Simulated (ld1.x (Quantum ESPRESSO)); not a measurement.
# Pseudopotential generation for cadmium: PAW, LDA (PW92), part 2 of 2

Aim: build the potential from the settings below, then test how well it stands in for the atom: other configurations, scattering, ghost states and the plane-wave cutoff that it needs.

ld1.x (Quantum ESPRESSO) 7.5; LDA (PW92), scalar-relativistic. Step numbers count through all parts.

**3. Configuration tests**

Cd.test.in

```
 &input
   title='Cd', zed=48., rel=1, dft='PW', iswitch=2,
   config='[Kr] 4d10 5s2 5p0'
 /
 &test
   file_pseudo='Cd.UPF', nconf=10,
   configts(1)='4s2 4p6 4d10 5s2 5p0',
   configts(2)='4s2 4p6 4d10 5s1 5p0',
   configts(3)='4s2 4p6 4d10 5s0 5p0',
   configts(4)='4s2 4p6 4d9 5s0 5p0',
   configts(5)='4s2 4p6 4d10 5s1.5 5p0',
   configts(6)='4s2 4p6 4d8 5s0 5p0',
   configts(7)='4s2 4p6 4d10 5s1 5p1',
   configts(8)='4s2 4p6 4d9 5s2 5p0',
   configts(9)='4s2 4p6 4d10 5s1 5p0', lsdts(9)=1,
   configts(10)='4s2 4p6 4d9 5s0 5p0', lsdts(10)=1
 /
```

On the command line:

```sh
ld1.x < Cd.test.in > Cd.test.out
```

Cd.test.out, the pseudopotential blocks, each with the warnings that came before it:

```text
     ---------------------- Testing the pseudopotential ----------------------

     Cd
     scalar relativistic calculation

     atomic number is 48.00   valence charge is 20.00
     dft =SLA  PW   NOGX NOGC   lsd =0 sic =0 latt =0  beta=0.20 tr2=1.0E-14
     mesh =1239 r(mesh) =  99.86297 xmin = -7.00 dx = 0.01250

     n l     nl             e AE (Ry)        e PS (Ry)    De AE-PS (Ry)
     1 0     4S   1( 2.00)       -7.77944       -7.77937       -0.00007
     2 1     4P   1( 6.00)       -4.92359       -4.92351       -0.00008
     3 2     4D   1(10.00)       -0.87453       -0.87447       -0.00005
     2 0     5S   1( 2.00)       -0.43769       -0.43769       -0.00000
     3 1     5P   1( 0.00)       -0.09743       -0.09743        0.00000

     eps = 8.6E-15  iter = 10

     Etot =  -11179.222207 Ry,   -5589.611104 Ha, -152101.066704 eV
     Etotps =  -595.936484 Ry,    -297.968242 Ha,   -8108.128922 eV

     Ekin =     447.981711 Ry,     223.990855 Ha,    6095.101683 eV
     Encl =   -1036.751894 Ry,    -518.375947 Ha,  -14105.728117 eV
     Ehrt =     291.241036 Ry,     145.620518 Ha,    3962.536165 eV
     Ecxc =    -298.407337 Ry,    -149.203669 Ha,   -4060.038653 eV

     ---------------------- End of pseudopotential test ----------------------

     ---------------------- Testing the pseudopotential ----------------------

     Cd
     [...]
     n l     nl             e AE (Ry)        e PS (Ry)    De AE-PS (Ry)
     1 0     4S   1( 2.00)       -8.43466       -8.43655        0.00188
     2 1     4P   1( 6.00)       -5.57972       -5.58243        0.00271
     3 2     4D   1(10.00)       -1.52490       -1.52662        0.00172
     2 0     5S   1( 1.00)       -0.98867       -0.98808       -0.00060
     3 1     5P   1( 0.00)       -0.55934       -0.55859       -0.00075

     eps = 5.2E-15  iter = 22

     Etot =  -11178.515017 Ry,   -5589.257509 Ha, -152091.444898 eV
     Etotps =  -595.229460 Ry,    -297.614730 Ha,   -8098.509372 eV
     dEtot_ae =       0.707190 Ry
     dEtot_ps =       0.707024 Ry,   Delta E=       0.000166 Ry

     [...]
     ---------------------- End of pseudopotential test ----------------------

     ---------------------- Testing the pseudopotential ----------------------

     Cd
     [...]
     n l     nl             e AE (Ry)        e PS (Ry)    De AE-PS (Ry)
     1 0     4S   1( 2.00)       -9.17699       -9.18197        0.00498
     2 1     4P   1( 6.00)       -6.32260       -6.32739        0.00479
     3 2     4D   1(10.00)       -2.25716       -2.25976        0.00260
     2 0     5S   1( 0.00)       -1.59135       -1.59089       -0.00046
     3 1     5P   1( 0.00)       -1.08191       -1.08174       -0.00017

     eps = 6.6E-15  iter = 19

     Etot =  -11177.227755 Ry,   -5588.613878 Ha, -152073.930805 eV
     Etotps =  -593.942653 Ry,    -296.971327 Ha,   -8081.001473 eV
     dEtot_ae =       1.994452 Ry
     dEtot_ps =       1.993831 Ry,   Delta E=       0.000621 Ry

     [...]
     ---------------------- End of pseudopotential test ----------------------

     ---------------------- Testing the pseudopotential ----------------------

     Cd
     [...]
     n l     nl             e AE (Ry)        e PS (Ry)    De AE-PS (Ry)
     1 0     4S   1( 2.00)      -10.39467      -10.39046       -0.00422
     2 1     4P   1( 6.00)       -7.52294       -7.51779       -0.00516  !
     3 2     4D   1( 9.00)       -3.38539       -3.38156       -0.00383
     2 0     5S   1( 0.00)       -2.39472       -2.39560        0.00088
     3 1     5P   1( 0.00)       -1.78761       -1.83139        0.04378  !

     eps = 8.8E-16  iter = 29

     Etot =  -11174.415625 Ry,   -5587.207812 Ha, -152035.669818 eV
     Etotps =  -591.130049 Ry,    -295.565024 Ha,   -8042.734040 eV
     dEtot_ae =       4.806582 Ry
     dEtot_ps =       4.806435 Ry,   Delta E=       0.000147 Ry

     [...]
     ---------------------- End of pseudopotential test ----------------------

     ---------------------- Testing the pseudopotential ----------------------

     Cd
     [...]
     n l     nl             e AE (Ry)        e PS (Ry)    De AE-PS (Ry)
     1 0     4S   1( 2.00)       -8.09437       -8.09517        0.00081
     2 1     4P   1( 6.00)       -5.23900       -5.24033        0.00134
     3 2     4D   1(10.00)       -1.18761       -1.18852        0.00090
     2 0     5S   1( 1.50)       -0.70439       -0.70410       -0.00029
     3 1     5P   1( 0.00)       -0.31678       -0.31643       -0.00035

     eps = 9.8E-15  iter = 11

     Etot =  -11178.937574 Ry,   -5589.468787 Ha, -152097.194076 eV
     Etotps =  -595.651861 Ry,    -297.825931 Ha,   -8104.256429 eV
     dEtot_ae =       0.284633 Ry
     dEtot_ps =       0.284623 Ry,   Delta E=       0.000010 Ry

     [...]
     ---------------------- End of pseudopotential test ----------------------

     BEWARE! Errors in PS-KS equations
     Warning: n=1, l=0 expected 0 nodes, found 1
     Warning: n=2, l=0 expected 1 nodes, found 2
     Warning: n=2, l=1 expected 0 nodes, found 1
     ---------------------- Testing the pseudopotential ----------------------

     Cd
     [...]
     n l     nl             e AE (Ry)        e PS (Ry)    De AE-PS (Ry)
     1 0     4S   1( 2.00)      -11.71799      -14.98058        3.26258  !
     2 1     4P   1( 6.00)       -8.82446      -13.08541        4.26095  !
     3 2     4D   1( 8.00)       -4.61067       -5.40075        0.79008  !
     2 0     5S   1( 0.00)       -3.26763       -3.26763        0.00000
     3 1     5P   1( 0.00)       -2.57178       -2.57178        0.00000

     eps = 6.6E-16  iter = 16

     Etot =  -11170.425705 Ry,   -5585.212852 Ha, -151981.384194 eV
     Etotps =  -409.599215 Ry,    -204.799608 Ha,   -5572.881224 eV
     dEtot_ae =       8.796502 Ry
     dEtot_ps =     186.337269 Ry,   Delta E=    -177.540767 Ry

     [...]
     ---------------------- End of pseudopotential test ----------------------

     ---------------------- Testing the pseudopotential ----------------------

     Cd
     [...]
     n l     nl             e AE (Ry)        e PS (Ry)    De AE-PS (Ry)
     1 0     4S   1( 2.00)       -7.92211       -7.91717       -0.00494
     2 1     4P   1( 6.00)       -5.06661       -5.06213       -0.00448
     3 2     4D   1(10.00)       -1.01338       -1.01063       -0.00275
     2 0     5S   1( 1.00)       -0.53047       -0.53007       -0.00041
     3 1     5P   1( 1.00)       -0.16577       -0.16570       -0.00008

     eps = 9.1E-15  iter = 17

     Etot =  -11178.870254 Ry,   -5589.435127 Ha, -152096.278134 eV
     Etotps =  -595.584559 Ry,    -297.792279 Ha,   -8103.340733 eV
     dEtot_ae =       0.351953 Ry
     dEtot_ps =       0.351925 Ry,   Delta E=       0.000028 Ry

     [...]
     ---------------------- End of pseudopotential test ----------------------

     ---------------------- Testing the pseudopotential ----------------------

     Cd
     [...]
     n l     nl             e AE (Ry)        e PS (Ry)    De AE-PS (Ry)
     1 0     4S   1( 2.00)       -8.80025       -8.78032       -0.01993  !
     2 1     4P   1( 6.00)       -5.93037       -5.89997       -0.03040  !
     3 2     4D   1( 9.00)       -1.81938       -1.79648       -0.02290  !
     2 0     5S   1( 2.00)       -1.09880       -1.10525        0.00645  !
     3 1     5P   1( 0.00)       -0.63185       -0.65439        0.02253  !

     eps = 2.0E-15  iter = 18

     Etot =  -11177.888230 Ry,   -5588.944115 Ha, -152082.917016 eV
     Etotps =  -594.610691 Ry,    -297.305346 Ha,   -8090.090591 eV
     dEtot_ae =       1.333978 Ry
     dEtot_ps =       1.325793 Ry,   Delta E=       0.008185 Ry

     [...]
     ---------------------- End of pseudopotential test ----------------------

     ---------------------- Testing the pseudopotential ----------------------

     Cd
     [...]
     n l     nl             e AE (Ry)        e PS (Ry)    De AE-PS (Ry)
     1 0     4S   1( 1.00)       -8.43358       -8.43575        0.00217
     2 1     4P   1( 3.00)       -5.57950       -5.58234        0.00284
     3 2     4D   1( 5.00)       -1.53062       -1.53235        0.00172
     2 0     5S   1( 1.00)       -1.01441       -1.01389       -0.00052
     3 1     5P   1( 0.00)       -0.58205       -0.58127       -0.00078
     1 0     4S   2( 1.00)       -8.43082       -8.43227        0.00145
     2 1     4P   2( 3.00)       -5.57513       -5.57797        0.00284
     3 2     4D   2( 5.00)       -1.51420       -1.51619        0.00199
     2 0     5S   2( 0.00)       -0.95378       -0.95286       -0.00092
     3 1     5P   2( 0.00)       -0.52721       -0.52614       -0.00107

     eps = 5.5E-15  iter = 23

     Etot =  -11178.529981 Ry,   -5589.264990 Ha, -152091.648486 eV
     Etotps =  -595.244528 Ry,    -297.622264 Ha,   -8098.714385 eV
     dEtot_ae =       0.692226 Ry
     dEtot_ps =       0.691956 Ry,   Delta E=       0.000271 Ry

     [...]
     ---------------------- End of pseudopotential test ----------------------

     ---------------------- Testing the pseudopotential ----------------------

     Cd
     [...]
     n l     nl             e AE (Ry)        e PS (Ry)    De AE-PS (Ry)
     1 0     4S   1( 1.00)      -10.42186      -10.41755       -0.00432
     2 1     4P   1( 3.00)       -7.55041       -7.54523       -0.00519  !
     3 2     4D   1( 5.00)       -3.41122       -3.40738       -0.00384
     2 0     5S   1( 0.00)       -2.40618       -2.40716        0.00098
     3 1     5P   1( 0.00)       -1.79575       -1.84066        0.04491  !
     1 0     4S   2( 1.00)      -10.36524      -10.36108       -0.00416
     2 1     4P   2( 3.00)       -7.49326       -7.48814       -0.00512  !
     3 2     4D   2( 4.00)       -3.35756       -3.35377       -0.00378
     2 0     5S   2( 0.00)       -2.38234       -2.38312        0.00078
     3 1     5P   2( 0.00)       -1.77880       -1.82129        0.04250  !

     eps = 1.0E-14  iter = 31

     Etot =  -11174.429032 Ry,   -5587.214516 Ha, -152035.852241 eV
     Etotps =  -591.143451 Ry,    -295.571726 Ha,   -8042.916391 eV
     dEtot_ae =       4.793175 Ry
     dEtot_ps =       4.793033 Ry,   Delta E=       0.000142 Ry

     [...]
     ---------------------- End of pseudopotential test ----------------------
```

1 test gave no usable energy difference (4s2 4p6 4d8 5s0 5p0).

Energies count from the reference configuration 4s2 4p6 4d10 5s2 5p0; the error is all-electron less pseudo. Spin-polarised rows fill open shells by Hund's rule and count from the unpolarised reference. The frozen-core shift comes from a second all-electron run, not shown, with the core orbitals held at their reference shape; it is that run's ΔE less the relaxed one.

| valence configuration | charge | ΔE all-electron (eV) | error AE − PS (meV) | frozen-core shift (meV) |
| --- | --- | --- | --- | --- |
| 4s2 4p6 4d10 5s1 5p0 | +1 | 9.622 | +2.3 | +1.8 |
| 4s2 4p6 4d10 5s0 5p0 | +2 | 27.136 | +8.4 | +4.7 |
| 4s2 4p6 4d9 5s0 5p0 | +3 | 65.397 | +2.0 | +3.5 |
| 4s2 4p6 4d10 5s1.5 5p0 | +0.5 | 3.873 | +0.1 | +0.8 |
| 4s2 4p6 4d10 5s1 5p1 | 0 | 4.789 | +0.4 | +0.7 |
| 4s2 4p6 4d9 5s2 5p0 | +1 | 18.150 | +111 | -3.0 |
| 4s2 4p6 4d10 5s1 5p0 (spin-polarised) | +1 | 9.418 | +3.7 | +1.8 |
| 4s2 4p6 4d9 5s0 5p0 (spin-polarised) | +3 | 65.214 | +1.9 | +3.6 |

**4. Does it scatter like the atom?**

Taken from the files of the generation run. The phase is arctan(r·u′/u) with u = r·R, unwrapped, with energies in Ry. A pole is an energy at which the radial function vanishes at the test radius. The pseudo phase is shifted by a multiple of π to meet the all-electron one at the reference energy. Levels narrower than the energy grid can be missing from the poles. Left out: p, where the overlap operator is not positive , so their phases aren't trusted. The last column is the largest difference on the grid between −1 and +1 Ry.

| channel | radius (bohr) | reference (Ry) | poles AE | poles PS | window around the reference with phases within 0.05 rad (Ry) | largest difference near zero (rad) |
| --- | --- | --- | --- | --- | --- | --- |
| s | 2.06 | -0.44 | -7.72, 4.57 | -7.72, 4.62 | the whole range | 0.001 |
| d | 2.06 | -0.87 | -0.29 | -0.29 | below 2.7 | 0.000 |

Phases (rad) along the scan:

```
E (Ry)    s AE    s PS    d AE    d PS
-10.00   1.397   1.397   1.416   1.415
 -9.52   1.389   1.389   1.412   1.411
 -9.04   1.379   1.379   1.408   1.407
 -8.56   1.361   1.361   1.403   1.402
 -8.08   1.294   1.294   1.398   1.397
 -7.60  -1.669  -1.669   1.393   1.391
 -7.12  -1.740  -1.740   1.387   1.385
 -6.64  -1.761  -1.761   1.379   1.378
 -6.16  -1.776  -1.776   1.371   1.370
 -5.68  -1.790  -1.790   1.362   1.361
 -5.20  -1.805  -1.805   1.352   1.351
 -4.72  -1.822  -1.822   1.339   1.338
 -4.24  -1.842  -1.841   1.324   1.322
 -3.76  -1.865  -1.865   1.304   1.303
 -3.28  -1.894  -1.894   1.278   1.277
 -2.80  -1.932  -1.932   1.240   1.239
 -2.32  -1.983  -1.983   1.178   1.177
 -1.84  -2.056  -2.056   1.047   1.046
 -1.36  -2.168  -2.168   0.567   0.565
 -0.88  -2.358  -2.358  -1.079  -1.079
 -0.40  -2.707  -2.707  -1.530  -1.530
  0.08  -3.289  -3.288  -1.667  -1.667
  0.56  -3.855  -3.855  -1.745  -1.745
  1.04  -4.189  -4.188  -1.808  -1.809
  1.52  -4.371  -4.370  -1.872  -1.875
  2.00  -4.480  -4.479  -1.950  -1.959
  2.48  -4.553  -4.552  -2.058  -2.084
  2.96  -4.605  -4.604  -2.230  -2.313
  3.44  -4.644  -4.643  -2.539  -2.815
  3.92  -4.677  -4.675  -3.088  -3.648
  4.40  -4.704  -4.701  -3.708  -4.185
  4.88  -4.727  -4.725  -4.095  -4.429
```

**5. Plane-wave convergence, by spherical Bessel functions**

This step uses the generator's waves and projectors in a separate script. Basis: spherical Bessel functions vanishing at 20 bohr, q² up to the cutoff; potential fixed at the reference.

No cutoffs are read. The overlap operator is not positive in p (lowest eigenvalue -2.287), so the test is not defined there. The ghost test is not conclusive.

**6. Summary of results**

The summary covers parts 1 to 2.

| quantity | value |
| --- | --- |
| cutoffs | not determined |
| bound ghosts | not determined |
| largest test error (AE − PS), unpolarised tests | +111 meV, for 4s2 4p6 4d9 5s2 5p0 (1 test unsolved) |
| largest phase difference near zero energy, channels read | 0.001 rad |
| lowest eigenvalue of the overlap (Bessel basis) | -2.287 (p) |

In words: The overlap operator is not positive definite in p, so a plane-wave run would break down once the basis is large enough. By total energies transferability is poor: the largest error is 111 meV on 18.1 eV, for 4s2 4p6 4d9 5s2 5p0. Freezing the core alone would shift it much less, so the error comes from the pseudisation. Of the tests 1 gave no usable energy difference, which is a warning in itself. No cutoffs are read. Ghosts could not be judged. Near zero energy the phases of the channels with partial waves that could be evaluated agree within 0.001 rad. All of this concerns the isolated atom, not yet a solid.

Cost: the run behind this took 3.8 s on one thread of Arm Neoverse V2. The machine was shared with other jobs, which can slow a run.
